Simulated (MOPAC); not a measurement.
**PM6-D3H4X run of GeBrClF2 (SMILES [F][Ge]([F])([Cl])[Br])**

Aim: the adiabatic ionisation energy of GeBrClF2 at PM6-D3H4X, from 2 runs. 

The results are computed with MOPAC 23.2.5.

### 1 The molecule

The species is GeBrClF2 (5 atoms), meant as a singlet with charge 0. As SMILES, `[F][Ge]([F])([Cl])[Br]`. All atoms were displaced at random from a relaxed shape. The run starts from this shape.

Bond lengths: F1–Ge2 1.712 Å, Ge2–F3 1.703 Å, Ge2–Cl4 2.114 Å, Ge2–Br5 2.237 Å. Angles: F1–Ge2–F3 105.4°, F1–Ge2–Cl4 108.8°, F1–Ge2–Br5 110.5°, F3–Ge2–Cl4 108.0°, F3–Ge2–Br5 109.6°, Cl4–Ge2–Br5 114.1°.

### 2 A geometry optimisation at PM6-D3H4X

Input file brclf2ge.mop:

```
GNORM=0.01 CYCLES=300 GRADIENTS DISP BONDS PM6-D3H4X AUX(PRECISION=6) T=10M THREADS=1
BrClF2Ge

F 1.224283 1 -1.161719 1 0.517267 1
Ge 0.014475 1 -0.044489 1 0.047365 1
F -0.897778 1 0.253760 1 1.454581 1
Cl -1.254053 1 -0.967877 1 -1.369397 1
Br 0.942089 1 1.862810 1 -0.664949 1
```

Run with:

```console
mopac brclf2ge.mop
```

brclf2ge.out (excerpt; [...] marks lines left out):

```text
MOPAC v23.2.5
PM6-D3H4X CALCULATION RESULTS
[...]
 *  GNORM      - EXIT WHEN GRADIENT NORM DROPS BELOW 0.010
[...]
           Empirical Formula: F2 Ge Cl Br  =     5 atoms
      MOLECULAR POINT GROUP   :   Cs
[...]
 CYCLE:     1 TIME:   0.016 TIME LEFT: 10.00M  GRAD.:    16.958 HEAT: -185.4722
[...]
 CYCLE:    29 TIME:   0.008 TIME LEFT: 10.00M  GRAD.:     0.015 HEAT: -186.6420
[...]
     SCF FIELD WAS ACHIEVED
[...]
                              SUM =       -186.64202 KCAL/MOL = FINAL HEAT OF FORMATION
          TOTAL ENERGY            =      -1508.87973 EV
          ELECTRONIC ENERGY       =      -3411.35098 EV
          CORE-CORE REPULSION     =       1902.47125 EV
          COSMO AREA              =        130.00 SQUARE ANGSTROMS
          COSMO VOLUME            =        121.26 CUBIC ANGSTROMS
          GRADIENT NORM           =          0.01530          =       0.00684 PER ATOM
          IONIZATION POTENTIAL    =         11.916780 EV
          HOMO LUMO ENERGIES (EV) =        -11.917 -2.088
          NO. OF FILLED LEVELS    =         16
          MOLECULAR WEIGHT        =        225.9438         POINT GROUP:  Cs
[...]
                             CARTESIAN COORDINATES
   1    F        1.197451445    -1.163429352     0.411634115
   2   Ge        0.015387718    -0.001625434     0.004973964
   3    F       -0.956462266     0.263612744     1.382527465
   4   Cl       -1.259737388    -1.064954977    -1.258983480
   5   Br        0.986703980     1.882648992    -0.611449562
           Empirical Formula: F2 Ge Cl Br  =     5 atoms
      MOLECULAR POINT GROUP   :   Cs
[...]
              NET ATOMIC CHARGES AND DIPOLE CONTRIBUTIONS
  ATOM NO.   TYPE          CHARGE      No. of ELECS.   s-Pop       p-Pop       d-Pop
    1          F          -0.447435        7.4474     1.96183     5.48560
    2         Ge           1.347620        2.6524     1.07561     1.57677
    3          F          -0.447437        7.4474     1.96184     5.48560
    4         Cl          -0.275070        7.2751     1.99691     5.27453     0.00364
    5         Br          -0.177678        7.1777     1.97429     5.19886     0.00453
 DIPOLE           X         Y         Z       TOTAL
 POINT-CHG.     0.404     1.724    -1.638     2.412
 HYBRID         0.058     0.054     0.048     0.093
 SUM            0.462     1.778    -1.590     2.430
[...]
 * JOB ENDED NORMALLY *
[...]
```

Wall time 0.22 s (1 thread of AMD EPYC 7R43 (Zen 3), shared host).

The path in brief:

| step | energy from the first frame kept (eV) | largest force (eV/Å) |
| --- | --- | --- |
| 0 | 0.0000 | 0.4633 |
| 2 | -0.0236 | 0.3346 |
| 4 | -0.0406 | 0.1603 |
| 6 | -0.0492 | 0.0697 |
| 8 | -0.0503 | 0.0641 |
| 10 | -0.0506 | 0.0115 |
| 12 | -0.0507 | 0.0084 |
| 14 | -0.0507 | 0.0045 |
| 16 | -0.0507 | 0.0023 |
| 18 | -0.0507 | 0.0006 |
| 20 | -0.0507 | 0.0005 |
| 22 | -0.0507 | 0.0005 |
| 24 | -0.0507 | 0.0005 |
| 26 | -0.0507 | 0.0005 |
| 28 | -0.0507 | 0.0005 |

After the run. Bond lengths: F1–Ge2 1.707 Å, Ge2–F3 1.707 Å, Ge2–Cl4 2.087 Å, Ge2–Br5 2.208 Å. Angles: F1–Ge2–F3 107.9°, F1–Ge2–Cl4 102.7°, F1–Ge2–Br5 110.0°, F3–Ge2–Cl4 102.7°, F3–Ge2–Br5 110.1°, Cl4–Ge2–Br5 122.3°.

### 3 The doublet cation: a geometry optimisation at PM6-D3H4X

Input file input.mop:

```
PM6-D3H4X DISP DOUBLET CHARGE=1 GNORM=0.05 CYCLES=300 AUX(PRECISION=6) THREADS=1
BrClF2Ge

F      1.197451 +1    -1.163429 +1     0.411634 +1
Ge     0.015388 +1    -0.001625 +1     0.004974 +1
F     -0.956462 +1     0.263613 +1     1.382527 +1
Cl    -1.259737 +1    -1.064955 +1    -1.258983 +1
Br     0.986704 +1     1.882649 +1    -0.611450 +1
```

Run with:

```console
mopac input.mop
```

input.out (excerpt; [...] marks lines left out):

```text
MOPAC v23.2.5
PM6-D3H4X CALCULATION RESULTS
[...]
 *  GNORM      - EXIT WHEN GRADIENT NORM DROPS BELOW 0.050
[...]
           Empirical Formula: F2 Ge Cl Br  =     5 atoms
      MOLECULAR POINT GROUP   :   Cs
[...]
 CYCLE:     1 TIME:   0.023 TIME LEFT:  2.00D  GRAD.:    91.174 HEAT:  75.59440
[...]
 CYCLE:    28 TIME:   0.000 TIME LEFT:  2.00D  GRAD.:     0.040 HEAT:  62.21975
[...]
     SCF FIELD WAS ACHIEVED
[...]
                              SUM =         62.21974 KCAL/MOL = FINAL HEAT OF FORMATION
          TOTAL ENERGY            =      -1498.08393 EV
          ELECTRONIC ENERGY       =      -3355.84662 EV
          CORE-CORE REPULSION     =       1857.76269 EV
          COSMO AREA              =        134.49 SQUARE ANGSTROMS
          COSMO VOLUME            =        126.87 CUBIC ANGSTROMS
          GRADIENT NORM           =          0.03984          =       0.01782 PER ATOM
          IONIZATION POTENTIAL    =         16.764677 EV
          ALPHA SOMO LUMO (EV)    =        -17.191 -7.362
          BETA  SOMO LUMO (EV)    =        -16.765 -8.994
          NO. OF ALPHA ELECTRONS  =         16
          NO. OF BETA  ELECTRONS  =         15
          MOLECULAR WEIGHT        =        225.9438         POINT GROUP:  Cs
[...]
              NET ATOMIC CHARGES AND DIPOLE CONTRIBUTIONS
  ATOM NO.   TYPE          CHARGE      No. of ELECS.   s-Pop       p-Pop       d-Pop
    1          F          -0.360748        7.3607     1.96047     5.40028
    2         Ge           1.561278        2.4387     1.06704     1.37168
    3          F          -0.360872        7.3609     1.96048     5.40039
    4         Cl          -0.090973        7.0910     1.99782     5.08880     0.00435
    5         Br           0.251315        6.7487     1.99211     4.75376     0.00282
 DIPOLE           X         Y         Z       TOTAL
 POINT-CHG.    -0.795    -0.302    -1.325     1.575
 HYBRID         0.066     0.131    -0.046     0.154
 SUM           -0.730    -0.170    -1.371     1.562
[...]
                    (S**2)  =    0.752706
[...]
 * JOB ENDED NORMALLY *
[...]
```

It took 0.26 s on 1 thread of AMD EPYC 7R43 (Zen 3), shared host.

Steps, from the record of the run:

| step | energy from the first frame kept (eV) | largest force (eV/Å) |
| --- | --- | --- |
| 0 | 0.0000 | 3.3634 |
| 2 | -0.2624 | 3.5890 |
| 4 | -0.5235 | 0.5583 |
| 6 | -0.5633 | 0.2029 |
| 8 | -0.5712 | 0.1182 |
| 10 | -0.5783 | 0.0658 |
| 12 | -0.5789 | 0.0312 |
| 14 | -0.5795 | 0.0514 |
| 16 | -0.5800 | 0.0091 |
| 18 | -0.5800 | 0.0053 |
| 20 | -0.5800 | 0.0034 |
| 22 | -0.5800 | 0.0031 |
| 24 | -0.5800 | 0.0017 |
| 26 | -0.5800 | 0.0018 |
| 27 | -0.5800 | 0.0014 |

After the run. Bond lengths: F1–Ge2 1.665 Å, Ge2–F3 1.665 Å, Ge2–Cl4 2.005 Å, Ge2–Br5 2.720 Å. Angles: F1–Ge2–F3 115.3°, F1–Ge2–Cl4 119.1°, F1–Ge2–Br5 92.2°, F3–Ge2–Cl4 119.2°, F3–Ge2–Br5 92.1°, Cl4–Ge2–Br5 110.3°.

### 4 Summary of results

Level: PM6-D3H4X.

```
                                                               quantity            value
                              run 1, PM6-D3H4X: total energy at the end     -55.45031 Eh
                                        run 1, PM6-D3H4X: dipole moment           2.43 D
                                          run 1, PM6-D3H4X: HOMO energy        -11.92 eV
                                          run 1, PM6-D3H4X: LUMO energy         -2.09 eV
                                        run 1, PM6-D3H4X: HOMO–LUMO gap          9.83 eV
                                    run 1, PM6-D3H4X: dispersion energy     -0.77 kJ/mol
                                    run 1, PM6-D3H4X: heat of formation  -186.6 kcal/mol
                                doublet cation: total energy at the end     -55.05357 Eh
                             doublet cation: HOMO energy (over α and β)        -16.77 eV
                             doublet cation: LUMO energy (over α and β)         -8.99 eV
                                      doublet cation: dispersion energy     -1.17 kJ/mol
                                      doublet cation: heat of formation    62.2 kcal/mol
                                                   doublet cation: ⟨S²⟩            0.753
adiabatic ionisation energy (to the doublet cation, no zero-point term)        10.792 eV
```

The adiabatic ionisation energy (to the doublet cation, no zero-point term) is 10.79 eV (1041 kJ/mol). The optimisation (run 1, PM6-D3H4X) took 28 steps and changed the energy by -0.051 eV. The optimisation (doublet cation) took 27 steps and changed the energy by -0.580 eV.
